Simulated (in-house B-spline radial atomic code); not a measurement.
# At¹¹⁺: ionisation energy by several methods

One table from this session's results is given with a row withheld; the runs are named, their logs left out.

The numbers are computed with in-house B-spline radial atomic code version 1 (scalar-relativistic (X2C), several functionals, spin-polarised; spherical all-electron atom at the radial basis limit), except any that are marked as measured or tabulated.

### Starting point

- element: astatine (Z = 85)
- charge: +11
- electrons: 74
- configuration: [Xe] 4f14 5d6
- nucleus: Fermi, rms radius 5.539 fm

The outer shells:

[Xe] 4f14 5d6
```
[Xe] core
4f [↑↓][↑↓][↑↓][↑↓][↑↓][↑↓][↑↓]
5d [↑↓][↑ ][↑ ][↑ ][↑ ]
```

Where spins are not typed, each open shell is filled with up spins first.

The first run:

Settings of the run:

```ini
Z = 85
electrons = 74.0
configuration = [Xe] 4f14 5d6
hamiltonian = x2c
method = r2scan
spin_polarised = True
nucleus = fermi
rms_radius = 5.539118752509976
mass_number = 210
atomic_mass = 209.987147423
speed_of_light = 137.035999084
```

Among the steps run: r2SCAN; LDA (VWN5); PW91; SCAN; BLYP.

One of the session's tables, all rows but one given; the rest of the session is left out.

| method | ΔSCF (eV) |
| --- | --- |
| LDA (VWN5) | ? |
| PW91 | 213.58 |
| BLYP | 213.36 |
| r2SCAN | 212.75 |
| SCAN | 212.80 |

**Question.** Estimate the row for LDA (VWN5).

**Answer.** ΔSCF (eV): 214.09. In the column «ΔSCF (eV)» it is the highest.

Members of this set that are not shown: 2 used exact exchange with fractional occupations of an open shell, which is unsound here.

Timing: 5 timed runs behind this took 0.3 to 0.52 s of wall time each (median 0.43 s), on one thread (processor not recorded).
